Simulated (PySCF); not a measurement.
# C₄H₉Ga: NMR shifts at several levels of theory

Aim: compute the NMR shifts of C₄H₉Ga (`C/C=[CH]\[GaH][CH3]`) at several levels, and see how far they spread and what each costs.

Computed with PySCF 2.14.0, with density-fitted response routines of our own, on a single molecule in the gas phase. Atoms count from 0, in the outputs and in this text.

## 1. The molecule as given

14 atoms, charge 0, multiplicity 1; geometry from: GFN2-xTB. The atoms were then displaced at random by about 0.01 Å, so the start is not that level's minimum.

Bonds of the start (Å): C0–C1 1.47, C1–C2 1.32, C2–Ga3 2.06, Ga3–C4 2.00, C0–H5 1.12, C0–H6 1.10, C0–H7 1.08, C1–H8 1.07, C2–H9 1.09, Ga3–H10 1.61, C4–H11 1.10, C4–H12 1.08, C4–H13 1.07.

## 2. Optimising the geometry at PBE0-D3(BJ)/def2-SVP

The job: settings as JSON, then the geometry in Å.

```
{"job": {"xc": "PBE0", "basis": "def2-SVP", "d3": "d3bj", "grid": 1, "shake": 0.01, "kind": "geom"}, "charge": 0, "multiplicity": 1}
C     -2.402650     0.386830     0.340560
C     -1.729510    -0.751650    -0.292970
C     -0.421290    -0.845410    -0.412140
Ga     1.046320     0.462720     0.194870
C      2.976690     0.070020    -0.153770
H     -3.104020     0.883940    -0.382190
H     -1.679940     1.145230     0.676930
H     -3.006900     0.085790     1.179520
H     -2.380700    -1.528540    -0.642110
H     -0.002150    -1.743880    -0.873650
H      0.641290     1.809530     0.977900
H      3.542040     0.993620    -0.358110
H      3.426390    -0.376390     0.717830
H      3.087280    -0.606870    -0.980430
```

Run with:

```console
$ OMP_NUM_THREADS=1 python probes_run.py task.json out
```

The driver reads the jobs from task.json and runs them one after another.

What it wrote:

```text
step   0  E = -2081.85426626  max force = 0.055411
step   1  E = -2081.86098515  max force = 0.010964
step   2  E = -2081.86149414  max force = 0.005093
step   3  E = -2081.86184679  max force = 0.006188
step   4  E = -2081.86198718  max force = 0.004043
step   5  E = -2081.86218623  max force = 0.000818
step   6  E = -2081.86220670  max force = 0.000573
step   7  E = -2081.86222368  max force = 0.000280
step   8  E = -2081.86223150  max force = 0.000225
optimisation converged
```

Run time: 68 s. Hardware: 1 thread of Arm Neoverse V1, shared host; peak memory 0.55 GiB.

Step by step:

```tsv
step	energy from step 0 (eV)	largest force component (eV/Å)
0	0.0000	2.8493
1	-0.1828	0.5638
2	-0.1967	0.2619
3	-0.2063	0.3182
4	-0.2101	0.2079
5	-0.2155	0.0421
6	-0.2161	0.0295
7	-0.2165	0.0144
8	-0.2167	0.0116
```

Distances of close pairs at the start and the end, largest changes first:

```tsv
bond	before (Å)	after (Å)	change (Å)
C2–Ga3	2.058	1.954	-0.103
Ga3–H10	1.610	1.578	-0.032
Ga3–C4	2.001	1.970	-0.031
C1–C2	1.317	1.347	+0.030
C1–H8	1.072	1.101	+0.029
C4–H13	1.074	1.101	+0.026
C0–H7	1.077	1.103	+0.026
C4–H12	1.078	1.104	+0.026
```

The final coordinates are the input of the step that follows.

```tsv
at the end point	value
point group (found at 0.08 Å tolerance)	C1
rotational constants (GHz, main isotopes)	10.335, 1.550, 1.371
dipole moment (D)	0.71
```

## 3. NMR shieldings: PBE0/6-31G*

The job: settings as JSON, then the geometry in Å.

```
{"job": {"kind": "nmr", "xc": "PBE0", "basis": "6-31G*", "pop": true}, "charge": 0, "multiplicity": 1}
C     -2.410616     0.252520     0.502100
C     -1.604512    -0.866360    -0.067883
C     -0.277837    -0.880239    -0.300318
Ga     0.999853     0.556919     0.048602
C      2.898500     0.285646    -0.400797
H     -3.198344     0.562625    -0.205386
H     -1.795672     1.130165     0.744900
H     -2.932709    -0.072534     1.417937
H     -2.190675    -1.765088    -0.316797
H      0.118974    -1.811007    -0.728773
H      0.537739     1.914217     0.707524
H      3.395719     1.231006    -0.665014
H      3.426415    -0.124156     0.477534
H      3.029520    -0.430591    -1.226049
```

With the program's defaults for keys left out, this is: GIAO PBE0/6-31G* NMR shielding, non-relativistic, gas phase.

What it wrote:

```text
coarse grid: 50384 points
cycle   1  E = -2081.8476652638  dE = -3.023e-01  |g| = 6.492e-01  |ddm| = 3.329e+00
cycle   2  E = -2081.8114015944  dE =  3.626e-02  |g| = 8.059e-01  |ddm| = 1.186e+00
cycle   3  E = -2081.9279407328  dE = -1.165e-01  |g| = 4.490e-02  |ddm| = 6.848e-01
cycle   4  E = -2081.9282030881  dE = -2.624e-04  |g| = 2.402e-02  |ddm| = 5.494e-02
cycle   5  E = -2081.9283294989  dE = -1.264e-04  |g| = 8.670e-03  |ddm| = 2.631e-02
cycle   6  E = -2081.9283482889  dE = -1.879e-05  |g| = 1.901e-03  |ddm| = 8.456e-03
cycle   7  E = -2081.9283492635  dE = -9.746e-07  |g| = 2.412e-04  |ddm| = 2.159e-03
final grid: 106472 points
cycle   8  E = -2081.9283852657  dE = -1.328e-08  |g| = 2.642e-04  |ddm| = 9.617e-04
cycle   9  E = -2081.9283852553  dE =  1.045e-08  |g| = 3.321e-04  |ddm| = 5.706e-04
cycle  10  E = -2081.9283852844  dE = -2.907e-08  |g| = 3.379e-05  |ddm| = 3.141e-04
cycle  11  E = -2081.9283852847  dE = -2.951e-10  |g| = 9.585e-06  |ddm| = 3.606e-05
converged SCF energy = -2081.9283852847

GIAO shielding tensors (ppm)
atom      isotropic    diamagn.    paramagn.     s11        s22        s33       span
  0 C      172.382     250.402     -78.020    158.565    167.766    190.815     32.250
  1 C       46.588     249.585    -202.997    -65.373     42.294    162.842    228.214
  2 C       60.958     247.979    -187.021    -44.007     59.048    167.832    211.839
  3 Ga    1380.276    2643.852   -1263.575   1188.187   1418.295   1534.346    346.159
  4 C      192.366     244.836     -52.470    174.117    198.096    204.884     30.767
  5 H       30.238      29.060       1.178     27.125     28.107     35.483      8.358
  6 H       29.056      31.503      -2.446     23.873     30.433     32.862      8.989
  7 H       30.242      29.063       1.179     27.110     28.111     35.506      8.396
  8 H       25.079      28.239      -3.161     22.746     24.236     28.255      5.509
  9 H       25.742      29.144      -3.402     23.799     24.288     29.139      5.340
 10 H       24.786      30.282      -5.496     19.934     20.405     34.017     14.083
 11 H       31.534      28.361       3.173     26.707     28.928     38.968     12.260
 12 H       32.148      28.489       3.659     27.797     28.973     39.673     11.876
 13 H       31.557      28.759       2.798     26.502     29.746     38.422     11.921
```

Wall time 11 s (1 thread of Arm Neoverse V1, shared host); peak memory 0.74 GiB.

Shifts follow as δ = σ(reference) − σ, with reference shieldings (ppm) from runs at the same level and on the same kind of geometry: ¹H TMS 31.96, ¹³C TMS 194.1, ⁷¹Ga GaH4- 1880. The references are single molecules in the gas phase. Shifts against hydride references such as AlH4− lie on their own scale. Atoms listed in one row are averaged.

```tsv
atoms	environment	σ (ppm)	δ (ppm)
C1	alkene CH	46.6	147.6
C2	alkene CH	61.0	133.2
C0	allylic methyl carbon	172.4	21.8
C4	methyl carbon bonded to Ga	192.4	1.8
H10	hydrogen on a Ga bonded to 2 C	24.79	7.18
H8	hydrogen on an alkene CH	25.08	6.88
H9	hydrogen on an alkene CH	25.74	6.22
H5, H6, H7	hydrogen on an allylic methyl carbon	29.85	2.12
H11, H12, H13	hydrogen on a methyl carbon bonded to Ga	31.75	0.22
Ga3	Ga bonded to 2 C, H	1380	500
```

The run also stored atomic charges by several schemes (e):

```tsv
atoms	Mulliken	IAO	Hirshfeld	ESP fit
C0	-0.58	-0.42	-0.10	-0.54
C1	-0.10	-0.07	-0.02	0.13
C2	-0.21	-0.45	-0.19	-0.54
Ga3	0.06	0.63	0.38	0.75
C4	-0.67	-0.72	-0.23	-0.79
```

Mayer bond orders: C0–C1 1.02, C1–C2 1.88, C2–Ga3 1.05, Ga3–C4 1.02.

## 4. Nuclear shieldings: PBE0/def2-SVP

Settings changed since step 3:

```diff
@@ -1,2 +1,2 @@
-{"job": {"kind": "nmr", "xc": "PBE0", "basis": "6-31G*", "pop": true}, "charge": 0, "multiplicity": 1}
+{"job": {"kind": "nmr", "xc": "PBE0", "basis": "def2-SVP", "pop": true}, "charge": 0, "multiplicity": 1}
 C     -2.410616     0.252520     0.502100
```

Level: GIAO PBE0/def2-SVP NMR shielding, non-relativistic, gas phase.

What it wrote:

```text
coarse grid: 50384 points
cycle   1  E = -2081.7810116870  dE = -3.507e-01  |g| = 6.061e-01  |ddm| = 3.667e+00
cycle   2  E = -2081.7484521417  dE =  3.256e-02  |g| = 7.454e-01  |ddm| = 1.131e+00
cycle   3  E = -2081.8531814420  dE = -1.047e-01  |g| = 3.848e-02  |ddm| = 6.526e-01
cycle   4  E = -2081.8533424355  dE = -1.610e-04  |g| = 2.703e-02  |ddm| = 5.939e-02
cycle   5  E = -2081.8535216640  dE = -1.792e-04  |g| = 8.415e-03  |ddm| = 3.057e-02
cycle   6  E = -2081.8535390852  dE = -1.742e-05  |g| = 1.689e-03  |ddm| = 8.535e-03
cycle   7  E = -2081.8535398296  dE = -7.444e-07  |g| = 2.145e-04  |ddm| = 1.957e-03
final grid: 106472 points
cycle   8  E = -2081.8535682858  dE = -1.533e-08  |g| = 2.406e-04  |ddm| = 1.242e-03
cycle   9  E = -2081.8535682792  dE =  6.611e-09  |g| = 2.961e-04  |ddm| = 5.103e-04
cycle  10  E = -2081.8535683001  dE = -2.085e-08  |g| = 2.366e-05  |ddm| = 2.798e-04
cycle  11  E = -2081.8535683002  dE = -1.564e-10  |g| = 8.177e-06  |ddm| = 2.939e-05
converged SCF energy = -2081.8535683002

GIAO shielding tensors (ppm)
atom      isotropic    diamagn.    paramagn.     s11        s22        s33       span
  0 C      172.857     248.434     -75.577    158.930    169.046    190.596     31.666
  1 C       41.480     251.418    -209.939    -75.044     35.180    164.303    239.348
  2 C       57.456     253.676    -196.220    -52.708     53.278    171.797    224.504
  3 Ga    1326.781    2639.666   -1312.886   1116.285   1355.150   1508.908    392.622
  4 C      195.096     245.956     -50.861    177.964    199.128    208.194     30.230
  5 H       29.655      28.143       1.512     26.524     27.240     35.201      8.676
  6 H       28.609      32.681      -4.072     23.395     29.737     32.696      9.301
  7 H       29.658      28.139       1.520     26.519     27.239     35.217      8.698
  8 H       24.400      29.543      -5.143     22.206     23.210     27.784      5.578
  9 H       25.060      31.422      -6.362     22.527     23.948     28.704      6.177
 10 H       24.758      30.518      -5.761     19.817     20.928     33.528     13.711
 11 H       30.938      28.465       2.472     26.284     28.160     38.369     12.085
 12 H       31.518      28.814       2.704     27.458     28.014     39.081     11.623
 13 H       30.961      29.648       1.313     26.156     28.704     38.022     11.866
```

Wall time 13 s (1 thread of Arm Neoverse V1, shared host); peak memory 0.74 GiB.

This run: δ C1 152.2, C2 136.3, C0 20.9, C4 -1.4, H8 6.94, H10 6.58 ppm.

## 5. Shielding tensors: PBE0/def2-TZVP

Settings changed since step 4:

```diff
@@ -1,2 +1,2 @@
-{"job": {"kind": "nmr", "xc": "PBE0", "basis": "def2-SVP", "pop": true}, "charge": 0, "multiplicity": 1}
+{"job": {"kind": "nmr", "xc": "PBE0", "basis": "def2-TZVP", "pop": true}, "charge": 0, "multiplicity": 1}
 C     -2.410616     0.252520     0.502100
```

Method: GIAO PBE0/def2-TZVP NMR shielding, non-relativistic, gas phase.

What it wrote:

```text
coarse grid: 50384 points
cycle   1  E = -2082.1698420670  dE = -3.015e-01  |g| = 8.421e-01  |ddm| = 2.690e+00
cycle   2  E = -2082.1072646735  dE =  6.258e-02  |g| = 1.109e+00  |ddm| = 1.149e+00
cycle   3  E = -2082.2685653361  dE = -1.613e-01  |g| = 4.356e-02  |ddm| = 6.875e-01
cycle   4  E = -2082.2687622062  dE = -1.969e-04  |g| = 2.875e-02  |ddm| = 4.811e-02
cycle   5  E = -2082.2689425334  dE = -1.803e-04  |g| = 6.403e-03  |ddm| = 2.104e-02
cycle   6  E = -2082.2689520426  dE = -9.509e-06  |g| = 2.618e-03  |ddm| = 5.849e-03
final grid: 106472 points
cycle   7  E = -2082.2689583295  dE =  3.661e-06  |g| = 4.625e-03  |ddm| = 5.814e-03
cycle   8  E = -2082.2689452009  dE =  1.313e-05  |g| = 8.530e-03  |ddm| = 8.642e-03
cycle   9  E = -2082.2689637449  dE = -1.854e-05  |g| = 2.813e-04  |ddm| = 5.577e-03
cycle  10  E = -2082.2689637643  dE = -1.932e-08  |g| = 1.759e-05  |ddm| = 1.903e-04
cycle  11  E = -2082.2689637643  dE = -7.276e-11  |g| = 5.103e-06  |ddm| = 2.071e-05
converged SCF energy = -2082.2689637643

GIAO shielding tensors (ppm)
atom      isotropic    diamagn.    paramagn.     s11        s22        s33       span
  0 C      164.075     244.870     -80.795    147.451    160.409    184.366     36.915
  1 C       24.556     252.002    -227.446   -101.521     21.961    153.226    254.747
  2 C       43.794     250.664    -206.870    -73.600     44.217    160.765    234.365
  3 Ga    1190.977    2644.658   -1453.681    957.412   1211.863   1403.656    446.245
  4 C      189.537     245.215     -55.678    171.975    193.333    203.303     31.328
  5 H       29.685      28.654       1.031     26.738     27.278     35.039      8.301
  6 H       28.499      30.529      -2.030     23.585     29.647     32.265      8.679
  7 H       29.687      28.659       1.029     26.730     27.273     35.059      8.328
  8 H       24.116      29.447      -5.331     22.237     22.551     27.559      5.322
  9 H       25.035      30.789      -5.754     22.325     23.991     28.789      6.464
 10 H       24.800      29.705      -4.905     19.850     21.110     33.442     13.592
 11 H       31.190      28.706       2.484     26.736     28.602     38.232     11.496
 12 H       31.791      28.746       3.045     28.024     28.368     38.981     10.957
 13 H       31.239      29.407       1.832     26.651     29.105     37.960     11.309
```

Run time: 30 s. Hardware: 1 thread of Arm Neoverse V1, shared host; peak memory 0.96 GiB.

In short: δ C1 162.1, C2 142.9, C0 22.6, C4 -2.9, H8 7.37, H10 6.68 ppm.

[end of part 1 of 2]
